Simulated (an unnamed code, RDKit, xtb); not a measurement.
# Isomers of C4H12O2Si, a sample narrowed down, part 2 of 2

Which of a sample of isomers of C4H12O2Si is the most stable in the gas at 298.15 K, and what are its properties? The sample is small against all isomers, and the most stable one of this formula need not be in it.

xtb, the unnamed code and PySCF; isolated molecules. Earlier steps stand in the parts before.

**9. Energies at the top level**

Single points at CCSD(T)/def2-SVP + MP2/def2-TZVPP - MP2/def2-SVP on the refined geometries decide the order.

c037b, CCSD(T)/def2-SVP:

The input, input.yaml:

```yaml
crystal:
  periodic: [false, false, false]
  atoms:
    - symbol: C
      position_ang: [-0.431938, -0.021099, -0.570094]
    - symbol: C
      position_ang: [0.342070, -0.385571, 0.708608]
    - symbol: C
      position_ang: [0.713355, -1.879448, 0.687461]
    - symbol: C
      position_ang: [-0.510684, -0.073651, 1.951154]
    - symbol: O
      position_ang: [2.814916, 0.322444, 2.168333]
    - symbol: O
      position_ang: [2.773647, 0.262563, -0.596497]
    - symbol: Si
      position_ang: [1.923338, 0.644198, 0.791550]
    - symbol: H
      position_ang: [-0.703037, 1.047856, -0.589852]
    - symbol: H
      position_ang: [0.160179, -0.234265, -1.473344]
    - symbol: H
      position_ang: [-1.370756, -0.600246, -0.631858]
    - symbol: H
      position_ang: [1.260944, -2.176780, 1.598373]
    - symbol: H
      position_ang: [-0.196300, -2.504106, 0.639302]
    - symbol: H
      position_ang: [1.341630, -2.127110, -0.182293]
    - symbol: H
      position_ang: [-0.804075, 0.988592, 1.987696]
    - symbol: H
      position_ang: [-1.437991, -0.673634, 1.945192]
    - symbol: H
      position_ang: [0.032650, -0.299732, 2.882672]
    - symbol: H
      position_ang: [1.652163, 2.103192, 0.880146]
    - symbol: H
      position_ang: [3.065065, -0.598103, 2.312841]
    - symbol: H
      position_ang: [3.591447, 0.748387, -0.755045]
basis:
  gaussian:
    orbitals: def2-SVP
magnetization:
  spin_polarized: false
correlation:
  method: ccsd_t
  frozen_orbitals: {C: 1, H: 0, O: 1, Si: 5}
```

Command:

```bash
dft run input.yaml --threads 4 --pin off --max-ram 7830MiB --events-out events.jsonl --progress --plain --runs-dir runs
```

Log (excerpt; [...] marks lines left out):

```text
Warning: RAYON_NUM_THREADS=4 ignored (pool sized by the plan → 4); use --threads N
Functional definition: HF
  name "HF"
[...]
1632 factors; integrals over basis functions are off by at most 1.6e-3 eV
[...]
mean field -16242.36978755 eV, -596.8960802188 hartree, gradient 1.8e-6 eV, S^2 0.000000; 0 other end points of the search recorded, 0 dependent functions left out
11 core orbitals not correlated: weight in the atoms' cores, before any rotation towards them, 1.000 or more for the frozen orbitals, at most 0.000 for the correlated occupied ones
reference -16242.36978755 eV, -596.8960802188 hartree; 22, 22 occupied and 129, 129 virtual orbitals, 1632 factors
second order -28.76550871 eV of doubles, -0.00000000 eV of singles
cycle   1  -29.89595690 eV  change    -1.1e0 eV  update   1.1e-1
[...]
cycle   8  -30.76444636 eV  change    4.1e-5 eV  update   3.9e-5
perturbative correction -0.83365261 eV, -0.0306361684 hartree
Total energy: -16273.96788653 eV, -598.0572889382 hartree
```

Run time: 61 s. Hardware: 4 threads of Arm Neoverse V1, shared host; peak memory 1.8 GiB.

**10. c037b at MP2/def2-TZVPP**

The input, input.yaml:

```yaml
crystal:
  periodic: [false, false, false]
  atoms:
    - {symbol: C, position_ang: [-0.431938, -0.021099, -0.570094]}
    - {symbol: C, position_ang: [0.342070, -0.385571, 0.708608]}
    - {symbol: C, position_ang: [0.713355, -1.879448, 0.687461]}
    - {symbol: C, position_ang: [-0.510684, -0.073651, 1.951154]}
    - {symbol: O, position_ang: [2.814916, 0.322444, 2.168333]}
    - {symbol: O, position_ang: [2.773647, 0.262563, -0.596497]}
    - {symbol: Si, position_ang: [1.923338, 0.644198, 0.791550]}
    - {symbol: H, position_ang: [-0.703037, 1.047856, -0.589852]}
    - {symbol: H, position_ang: [0.160179, -0.234265, -1.473344]}
    - {symbol: H, position_ang: [-1.370756, -0.600246, -0.631858]}
    - {symbol: H, position_ang: [1.260944, -2.176780, 1.598373]}
    - {symbol: H, position_ang: [-0.196300, -2.504106, 0.639302]}
    - {symbol: H, position_ang: [1.341630, -2.127110, -0.182293]}
    - {symbol: H, position_ang: [-0.804075, 0.988592, 1.987696]}
    - {symbol: H, position_ang: [-1.437991, -0.673634, 1.945192]}
    - {symbol: H, position_ang: [0.032650, -0.299732, 2.882672]}
    - {symbol: H, position_ang: [1.652163, 2.103192, 0.880146]}
    - {symbol: H, position_ang: [3.065065, -0.598103, 2.312841]}
    - {symbol: H, position_ang: [3.591447, 0.748387, -0.755045]}
basis:
  gaussian: {orbitals: def2-TZVPP}
correlation: {method: mp2, frozen_orbitals: {C: 1, H: 0, O: 1, Si: 5}}
```

Command:

```bash
dft run input.yaml --threads 4 --pin off --max-ram 7830MiB --events-out events.jsonl --progress --plain --runs-dir runs
```

Log:

```text
Warning: RAYON_NUM_THREADS=4 ignored (pool sized by the plan → 4); use --threads N
[... 2 set-up lines as earlier in the session ...]
  exchange = exact_x
  correlation = 0
2323 factors; integrals over basis functions are off by at most 1.1e-3 eV
mean field evaluation 1: about -16247.3537 eV, gradient 5.9e1 eV
mean field evaluation 2: about -16247.7005 eV, gradient 5.9e1 eV
mean field evaluation 4: about -16255.1676 eV, gradient 5.4e0 eV
mean field evaluation 8: about -16255.2739 eV, gradient 2.8e-1 eV
mean field -16255.27414552 eV, -597.3703066273 hartree, gradient 1.7e-6 eV, S^2 0.000000; 0 other end points of the search recorded, 0 dependent functions left out
11 core orbitals not correlated: weight in the atoms' cores, before any rotation towards them, 1.000 or more for the frozen orbitals, at most 0.000 for the correlated occupied ones
reference -16255.27414552 eV, -597.3703066273 hartree; 22, 22 occupied and 363, 363 virtual orbitals, 2323 factors
second order -35.88202053 eV of doubles, -0.00000000 eV of singles
Total energy: -16291.15616605 eV, -598.6889465601 hartree
```

Run time: 15 s. Hardware: 4 threads of Arm Neoverse V1, shared host; peak memory 1.7 GiB.

**11. c677d at CCSD(T)/def2-SVP**

The input, input.yaml:

```yaml
crystal:
  periodic: [false, false, false]
  atoms:
    - symbol: C
      position_ang: [0.101285, 2.019401, -2.574181]
    - symbol: C
      position_ang: [0.049395, 2.037929, -1.052885]
    - symbol: C
      position_ang: [-0.839478, 3.151994, -0.505567]
    - symbol: C
      position_ang: [-0.899089, -1.605530, 0.839478]
    - symbol: O
      position_ang: [-0.437653, 0.774527, -0.612168]
    - symbol: O
      position_ang: [-0.376167, 0.872299, 2.156508]
    - symbol: Si
      position_ang: [0.028637, 0.001176, 0.786033]
    - symbol: H
      position_ang: [-0.907611, 1.845013, -2.980710]
    - symbol: H
      position_ang: [0.756990, 1.208995, -2.926296]
    - symbol: H
      position_ang: [0.479133, 2.975518, -2.969211]
    - symbol: H
      position_ang: [1.081569, 2.188466, -0.670978]
    - symbol: H
      position_ang: [-0.877158, 3.108390, 0.592993]
    - symbol: H
      position_ang: [-1.867755, 3.030625, -0.881514]
    - symbol: H
      position_ang: [-0.468153, 4.143253, -0.810578]
    - symbol: H
      position_ang: [1.516748, -0.151639, 0.758384]
    - symbol: H
      position_ang: [-0.710066, -2.197034, -0.069784]
    - symbol: H
      position_ang: [-0.605080, -2.203080, 1.716439]
    - symbol: H
      position_ang: [-1.981308, -1.409435, 0.903027]
    - symbol: H
      position_ang: [0.250915, 1.540902, 2.453337]
basis:
  gaussian:
    orbitals: def2-SVP
correlation:
  method: ccsd_t
  frozen_orbitals: {C: 1, H: 0, O: 1, Si: 5}
```

Command:

```bash
dft run input.yaml --threads 4 --pin off --max-ram 7830MiB --events-out events.jsonl --progress --plain --runs-dir runs
```

Log (excerpt; [...] marks lines left out):

```text
Warning: RAYON_NUM_THREADS=4 ignored (pool sized by the plan → 4); use --threads N
[... 2 set-up lines as earlier in the session ...]
[...]
1634 factors; integrals over basis functions are off by at most 1.5e-3 eV
[...]
mean field -16242.46828361 eV, -596.8996998822 hartree, gradient 1.4e-6 eV, S^2 0.000000; 0 other end points of the search recorded, 0 dependent functions left out
11 core orbitals not correlated: weight in the atoms' cores, before any rotation towards them, 1.000 or more for the frozen orbitals, at most 0.000 for the correlated occupied ones
reference -16242.46828361 eV, -596.8996998822 hartree; 22, 22 occupied and 129, 129 virtual orbitals, 1634 factors
second order -28.45365788 eV of doubles, -0.00000000 eV of singles
cycle   1  -29.66351601 eV  change    -1.2e0 eV  update   1.1e-1
[...]
cycle   8  -30.55031637 eV  change    4.7e-5 eV  update   4.6e-5
perturbative correction -0.81194556 eV, -0.0298384488 hartree
Total energy: -16273.83054554 eV, -598.0522417499 hartree
```

Wall time 62 s (4 threads of Arm Neoverse V1, shared host); peak memory 1.8 GiB.

**12. Free energies and the winner**

Energies in kcal/mol from c037b; G adds the thermal terms to the CCSD(T)/def2-SVP + MP2/def2-TZVPP - MP2/def2-SVP energy. The columns left of the relaxed level are at the tight-binding geometries.

| label | SMILES | spin | GFN2-xTB | HF/STO-3G | r2SCAN-D4/def2-SVP | B3LYP-D3(BJ)/def2-SVP | HF/def2-SVP | MP2/def2-SVP | CCSD(T)/def2-SVP + MP2/def2-TZVPP - MP2/def2-SVP | G | share at equilibrium | T1 |
| --- | --- | --- | --- | --- | --- | --- | --- | --- | --- | --- | --- | --- |
| c037b | CC(C)(C)[SiH](O)O | singlet | 0.0 | 0.0 | 0.0 | 0.0 | 0.0 | 0.0 | 0.0 | 0.0 | 99.3 % | 0.010 |
| c677d | CC(C)O[Si@H](C)O | singlet | -1.2 | -7.5 | 2.4 | 1.0 | -2.3 | 4.9 | 4.9 | 2.9 | 0.7 % | 0.010 |
| c714a | CCCO[Si@H](C)O | singlet | 2.9 | -7.6 | 4.9 | 3.4 | 0.4 | 8.2 | 8.2 | 7.2 | < 0.1 % | 0.010 |
| c372b | CC(C)(C)O[SiH2]O | singlet | -12.0 | 4.8 | 10.9 | 8.6 | 6.6 | 10.6 | 12.9 | 11.7 | < 0.1 % | 0.010 |

Lowest found: c037b, `CC(C)(C)[SiH](O)O`, a singlet. Some bond lengths: C1–C2 1.539 Å, C2–C3 1.539 Å, C2–C4 1.539 Å, C2–Si7 1.889 Å, O5–Si7 1.672 Å, O6–Si7 1.672 Å, C1–H8 1.103 Å, C1–H9 1.101 Å, C1–H10 1.105 Å, C3–H11 1.104 Å, C3–H12 1.105 Å, C3–H13 1.101 Å, C4–H14 1.103 Å, C4–H15 1.104 Å, C4–H16 1.102 Å, Si7–H17 1.487 Å. Some angles: C1–C2–C3 109.9°, C1–C2–C4 110.1°, C1–C2–Si7 109.2°, C3–C2–C4 110.0°, C3–C2–Si7 109.1°, C4–C2–Si7 108.5°, C2–Si7–O5 112.2°, C2–Si7–O6 105.4°, O5–Si7–O6 111.6°, C2–C1–H8 111.6°.

```xyz
19

C    -0.4319   -0.0211   -0.5701
C     0.3421   -0.3856    0.7086
C     0.7134   -1.8794    0.6875
C    -0.5107   -0.0737    1.9512
O     2.8149    0.3224    2.1683
O     2.7736    0.2626   -0.5965
Si    1.9233    0.6442    0.7915
H    -0.7030    1.0479   -0.5899
H     0.1602   -0.2343   -1.4733
H    -1.3708   -0.6002   -0.6319
H     1.2609   -2.1768    1.5984
H    -0.1963   -2.5041    0.6393
H     1.3416   -2.1271   -0.1823
H    -0.8041    0.9886    1.9877
H    -1.4380   -0.6736    1.9452
H     0.0326   -0.2997    2.8827
H     1.6522    2.1032    0.8801
H     3.0651   -0.5981    2.3128
H     3.5914    0.7484   -0.7550
```

**13. Summary of results**

The summary covers parts 1 to 2.

| quantity | value |
| --- | --- |
| lowest structure found | CC(C)(C)[SiH](O)O, singlet |
| next finalist | CC(C)O[Si@H](C)O, singlet, 2.9 kcal/mol higher in G |
| share at equilibrium, among the finalists | 99.3 % |
| funnel | 49 starts, 49 minima at GFN2-xTB, 14 screening runs, 5 relaxed, 4 ranked |

The lowest structure found is `CC(C)(C)[SiH](O)O`. The margin, 2.9 kcal/mol, is modest. r2SCAN-D4/def2-SVP, B3LYP-D3(BJ)/def2-SVP and MP2/def2-SVP already put its bonding pattern lowest among the structures in one piece; GFN2-xTB favours the singlet CC(C)(C)O[SiH2]O (c372a, not a finalist); HF/STO-3G favours the singlet CC(C)O[Si@H](C)O (c677b, not a finalist); HF/def2-SVP favours the singlet CC(C)O[Si@H](C)O. 9 minima inside the window were never screened. Lowest found is not proven lowest: the search is finite, and each finalist counts with one conformer. Only 14 drawn patterns were tried, so whole families of isomers are missing, and the result ranks this sample alone.
